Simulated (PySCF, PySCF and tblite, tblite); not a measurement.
# C6H9F2N: conformers and averaged spectra, part 4 of 4

PySCF and tblite. Atoms count from 0. The steps go on from the part before.

### 14 Couplings, conformer 5: B3LYP/pcJ-1+6-31G*

What the job is given:

```
{"job": {"xc": "B3LYP", "basis": {"default": "6-31G*", "H": "pcJ-1", "F": "pcJ-1"}, "nuclei": ["H", "F", "P", "Si", "B"], "kind": "j"}, "charge": 0, "multiplicity": 1}
C     -1.364751    -1.152047    -0.132880
C     -0.736193     0.122559    -0.689301
C     -1.333093     1.360067    -0.021330
C      0.802225     0.104017    -0.599850
C      1.403024    -0.296123     0.751705
F      1.281064    -1.636376     0.974220
F      0.792736     0.301090     1.811174
C      2.829901     0.057447     0.761081
N      3.931705     0.350293     0.730242
H     -0.914658    -2.035933    -0.579409
H     -1.242746    -1.208574     0.945835
H     -2.429900    -1.162143    -0.350430
H     -0.963308     0.179006    -1.760783
H     -0.883815     2.268225    -0.418136
H     -2.402667     1.398030    -0.212897
H     -1.183603     1.340853     1.054119
H      1.203045    -0.612902    -1.321538
H      1.187783     1.094343    -0.855149
```

The program printed:

```text
coarse grid: 15336 points
cycle   1  E = -488.3434182686  dE =  1.085e+00  |g| = 9.366e-01  |ddm| = 3.781e+00
cycle   2  E = -487.9365862790  dE =  4.068e-01  |g| = 1.739e+00  |ddm| = 1.886e+00
cycle   3  E = -488.4919997612  dE = -5.554e-01  |g| = 3.373e-01  |ddm| = 1.387e+00
cycle   4  E = -488.5160634406  dE = -2.406e-02  |g| = 8.699e-02  |ddm| = 2.969e-01
cycle   5  E = -488.5174501851  dE = -1.387e-03  |g| = 3.134e-02  |ddm| = 8.736e-02
cycle   6  E = -488.5176390724  dE = -1.889e-04  |g| = 4.296e-03  |ddm| = 2.369e-02
cycle   7  E = -488.5176430126  dE = -3.940e-06  |g| = 1.051e-03  |ddm| = 5.113e-03
final grid: 149800 points
cycle   8  E = -488.4837367692  dE = -1.162e-04  |g| = 9.403e-03  |ddm| = 3.320e-02
cycle   9  E = -488.4837186936  dE =  1.808e-05  |g| = 1.351e-02  |ddm| = 1.697e-02
cycle  10  E = -488.4837553857  dE = -3.669e-05  |g| = 2.200e-03  |ddm| = 1.033e-02
cycle  11  E = -488.4837562240  dE = -8.382e-07  |g| = 9.141e-04  |ddm| = 2.232e-03
cycle  12  E = -488.4837563931  dE = -1.692e-07  |g| = 2.375e-04  |ddm| = 7.506e-04
cycle  13  E = -488.4837564036  dE = -1.043e-08  |g| = 4.985e-05  |ddm| = 1.855e-04
cycle  14  E = -488.4837564041  dE = -5.159e-10  |g| = 9.807e-06  |ddm| = 5.462e-05
converged SCF energy = -488.4837564041

Indirect spin-spin couplings (Hz)
  i      j    bonds     total        FC       PSO       DSO        SD
  5 F    6 F    2    266.353    49.879   124.468    -0.119    92.125
  5 F    9 H    5      3.710     4.173    -1.944     1.337     0.144
  5 F   10 H    5      6.014     6.323    -1.968     1.646     0.014
  5 F   11 H    5      4.592     5.054     0.350    -0.864     0.052
  5 F   12 H    4     -0.851    -0.250     0.513    -0.987    -0.127
  5 F   13 H    5     -0.275     0.015     0.852    -1.074    -0.068
  5 F   14 H    5     -0.376    -0.123     0.793    -0.980    -0.065
  5 F   16 H    3     10.128     8.689     1.435     0.628    -0.624
  5 F   17 H    3     35.156    37.330    -0.212    -1.791    -0.171
  6 F    9 H    5      0.204     0.170     0.892    -0.641    -0.217
  6 F   10 H    5      2.236     2.168    -1.599     1.666     0.001
  6 F   11 H    5     -0.285    -0.059     0.539    -0.756    -0.009
  6 F   12 H    4     -1.050    -0.351     0.737    -1.319    -0.117
  6 F   13 H    5     -0.474    -0.391    -0.159     0.097    -0.021
  6 F   14 H    5      0.829     1.122     0.278    -0.650     0.079
  6 F   15 H    5      7.372     7.917    -3.465     2.385     0.535
  6 F   16 H    3     28.517    30.576    -0.056    -1.853    -0.150
  6 F   17 H    3     -0.586    -2.277     1.943    -0.196    -0.056
  9 H   10 H    2    -13.845   -13.471     1.592    -1.966         -
  9 H   11 H    2    -13.984   -13.533     1.903    -2.355         -
  9 H   12 H    3      2.675     2.750     0.169    -0.244         -
  9 H   13 H    4      2.984     3.487     1.230    -1.733         -
  9 H   14 H    4     -0.357     0.102     1.000    -1.458         -
  9 H   15 H    4     -0.653    -0.195     0.953    -1.411         -
  9 H   16 H    4      0.225    -0.179    -1.077     1.482         -
  9 H   17 H    4     -0.390     0.065     1.008    -1.463         -
 10 H   11 H    2    -14.268   -13.876     1.734    -2.126         -
 10 H   12 H    3     13.933    14.789     1.689    -2.546         -
 10 H   13 H    4     -0.586    -0.126     0.965    -1.425         -
 10 H   14 H    4     -0.349    -0.226     0.158    -0.281         -
 10 H   15 H    4      0.189    -0.278    -1.319     1.786         -
 10 H   16 H    4     -0.462    -0.177     0.589    -0.874         -
 10 H   17 H    4     -0.874    -0.428     0.978    -1.424         -
 11 H   12 H    3      5.406     5.398     0.065    -0.057         -
 11 H   13 H    4     -0.372     0.089     1.011    -1.473         -
 11 H   14 H    4      0.260    -0.108    -0.940     1.307         -
 11 H   15 H    4     -0.395    -0.232     0.252    -0.415         -
 11 H   16 H    4     -0.687    -0.307     0.857    -1.236         -
 11 H   17 H    4      1.510     1.980     1.185    -1.656         -
 12 H   13 H    3      3.174     3.225     0.177    -0.229         -
 12 H   14 H    3      4.824     4.833     0.095    -0.104         -
 12 H   15 H    3     14.168    15.039     1.718    -2.589         -
 12 H   16 H    3      6.800     6.555    -0.413     0.658         -
 12 H   17 H    3      1.978     1.984     0.110    -0.115         -
 13 H   14 H    2    -14.215   -13.747     1.984    -2.451         -
 13 H   15 H    2    -13.594   -13.174     1.768    -2.187         -
 13 H   16 H    4     -0.292     0.056     0.770    -1.118         -
 13 H   17 H    4      0.368    -0.237    -1.463     2.068         -
 14 H   15 H    2    -14.467   -14.052     1.819    -2.234         -
 14 H   16 H    4      1.330     1.779     1.132    -1.581         -
 15 H   16 H    4     -0.967    -0.459     1.107    -1.614         -
 15 H   17 H    4     -0.290    -0.234    -0.007    -0.049         -
 16 H   17 H    2    -16.166   -15.993     1.367    -1.540         -
```

Wall time 80 s (1 thread of Arm Neoverse V2, shared host); peak memory 1.1 GiB.

This run: HOMO -9.13 eV, LUMO -0.37 eV; dipole 3.26 D.

### 15 Averages: properties at PBE0/pcSseg-1

What the job is given:

```
{"job": {"study": "conf", "smiles": "CC(C)CC(F)(F)C#N", "search": {"seed": 1503, "n_embed": 90, "ff_keep": 18, "window": 3.0, "nmax": 5, "temps": [150, 200, 250, 298.15, 400], "t_ref": 298.15, "order": 0.002}, "level": {"nmr": {"xc": "PBE0", "basis": "pcSseg-1"}, "j": {"xc": "B3LYP", "basis": {"default": "6-31G*", "H": "pcJ-1", "F": "pcJ-1"}, "nuclei": ["H", "F", "P", "Si", "B"]}}, "kind": "conf"}, "charge": 0, "multiplicity": 1}
C     -0.730634     1.428198    -0.185629
C     -0.552939     0.024703     0.388538
C     -1.900105    -0.690541     0.473849
C      0.401650    -0.820371    -0.465318
C      1.824985    -0.272688    -0.562801
F      1.912418     0.741055    -1.469617
F      2.655970    -1.246113    -1.045536
C      2.339695     0.186884     0.732541
N      2.733522     0.532275     1.745550
H     -1.081765     1.378475    -1.214077
H     -1.462190     1.978672     0.400409
H      0.201787     1.986844    -0.166756
H     -0.138315     0.107968     1.399915
H     -2.585787    -0.125588     1.099433
H     -2.341619    -0.789981    -0.515305
H     -1.785632    -1.683201     0.902982
H      0.481155    -1.825680    -0.044140
H      0.019044    -0.904593    -1.485695
```

The program printed:

```text
conformer  sym    E(xTB)   E(DFT)   G(298.15 K)  weight  dipole/D
    1     C1      0.000    0.000    0.000   0.5499    3.354
    2     C1      0.228    0.649    0.725   0.1618    3.467
    3     C1      0.717    0.563    0.430   0.2660    3.497
    4     C1      1.636    1.935    2.188   0.0137    3.471
    5     C1      2.186    2.081    2.464   0.0086    3.470

mean shielding (ppm) by class
class atoms           150 K      200 K      250 K   298.15 K      400 K
  0 C  0,2          162.602    162.551     162.52    162.505    162.499
  1 C  1            158.279    158.484    158.616    158.696    158.775
  2 C  3             135.17     135.08    135.028    135.005    135.004
  3 C  4             68.275     68.562     68.765     68.905     69.093
  4 F  5,6           273.95    275.141    275.951     276.48    277.132
  5 C  7             69.152     68.965     68.828     68.728     68.582
  6 N  8            -46.549    -46.298    -46.142    -46.049    -45.953
  7 H  9,10,11       30.625     30.619     30.614     30.609       30.6
  8 H  12            29.592     29.593     29.595     29.597     29.604
  9 H  16,17         29.689     29.685     29.681     29.677     29.669
```

The search (ETKDG, MMFF94s, GFN2-xTB) embedded 90 structures, kept 5 distinct ones after the force field and 5 after xTB; 5 were carried on (window 3.0 kcal/mol at the search's own energies). Energies: PBE0/pcSseg-1 with D3(BJ).

Conformer by conformer (298 K):

```tsv
no.	group	mirror pair	ΔE xTB	ΔE DFT	ΔG	weight (%)	μ (D)	C0–C1–C3–C4 (°)	C1–C3–C4–F5 (°)	A, B, C (GHz)
1	C1	yes	0.00	0.00	0.00	55.0	3.35	62	-80	2.25, 1.12, 1.03
2	C1	yes	0.23	0.65	0.72	16.2	3.47	173	-46	2.32, 1.17, 0.95
3	C1	yes	0.72	0.56	0.43	26.6	3.50	170	73	2.81, 1.00, 0.89
4	C1	yes	1.64	1.94	2.19	1.4	3.47	-65	-63	2.12, 1.34, 1.07
5	C1	yes	2.19	2.08	2.46	0.9	3.47	-49	74	2.83, 1.09, 1.00
```

Energies in kcal/mol. ΔG holds xTB vibrations and rotation, symmetry numbers and mirror pairs.

Weights (%) by temperature:

```tsv
no.	150 K	200 K	250 K	298 K	400 K
1	78.0	67.8	60.3	55.0	47.4
3	14.6	20.5	24.3	26.6	29.0
2	7.3	11.2	14.2	16.2	18.8
4	0.1	0.3	0.8	1.4	2.9
5	0.0	0.2	0.5	0.9	1.9
```

How the weights hang on the way they are made:

```tsv
scheme	1	3	2	4	5	mean μ (D)
DFT free energy	55	27	16	1	1	3.41
DFT energy, symmetry counted	56	22	19	2	2	3.41
DFT energy alone	56	22	19	2	2	3.41
xTB energy, symmetry counted	48	14	33	3	1	3.42
xTB free energy	49	18	30	2	1	3.42
lowest conformer only	100	0	0	0	0	3.35
equal weights	20	20	20	20	20	3.45
conformers found from three starts alone	0	95	0	5	0	3.50
```

Shifts against references run at the same level ($^{1}$H TMS 31.72, $^{13}$C TMS 186.9, $^{15}$N NH3 267.7, $^{19}$F CFCl3 170.9 ppm of shielding), by class of atoms, at 298 K:

```tsv
atoms	environment	no. 1	no. 3	no. 2	average
C7	nitrile carbon	117.4	118.8	119.8	118.2
C4	fully substituted sp3 carbon bonded to 2 F, α to a nitrile	119.3	116.3	116.6	118.0
C3	sp3 CH2	51.5	52.7	52.3	51.9
C1	sp3 CH	29.1	26.7	27.5	28.2
C0, C2	methyl carbon	24.2	24.9	24.6	24.4
H12	hydrogen on an sp3 CH	2.12	2.21	1.99	2.12
H16, H17	hydrogen on an sp3 CH2	2.02	2.03	2.07	2.04
H9, H10, H11 and 3 more	hydrogen on a methyl carbon	1.08	1.09	1.18	1.11
F5, F6	fluorine of a CF2 group	-100.3	-113.9	-109.7	-105.5
N8	nitrile nitrogen	314.9	310.0	316.0	313.8
```

Couplings (Hz, B3LYP/pcJ-1+6-31G*; one pair named for each class), from conformers that hold 100 % of the weight:

```tsv
pair	bonds	no. 1	no. 3	no. 2	average
F5–F6	2	285.8	266.6	287.1	280.8
H16–H17	2	-15.2	-15.6	-14.8	-15.3
H9–H10	2	-14.0	-14.0	-14.1	-14.0
F5–H17	3	14.1	28.4	0.7	15.8
F5–H16	3	14.8	3.9	22.7	13.2
H12–H16	3	7.6	6.8	7.5	7.3
H9–H12	3	6.7	6.8	6.7	6.7
```

Effective distances for nuclear Overhauser effects, ⟨r⁻⁶⟩^(−1/6) over all pairs of two classes (Å): H9···H12 2.60; H12···H16 2.68; H9···H16 2.98.

### 16 Results

The summary covers parts 1 to 4.

| quantity | value |
| --- | --- |
| conformers | 5; the first in weight is no. 1 (C1), 55 % at 298 K |
| root-mean-square dipole | 3.41 D |
| averaged $^{13}$C shifts (PBE0/pcSseg-1) | 118.2, 118.0, 51.9, 28.2, 24.4 ppm |
| averaged $^{1}$H shifts (PBE0/pcSseg-1) | 2.12, 2.04, 1.11 ppm |
| averaged $^{19}$F shifts (PBE0/pcSseg-1) | -105.5 ppm |

What this shows: At 298 K conformer 1 holds 55 % of the ensemble (78 % at 150 K, 47 % at 400 K). Among conformers over 5 %, C4 differs by 3.0 ppm, while the average moves by 0.8 ppm from 150 to 400 K. Among vicinal couplings, F5–H17 differs most between the conformers listed (14.1 for no. 1, 28.4 for no. 3, 0.7 for no. 2; average 15.8 Hz).
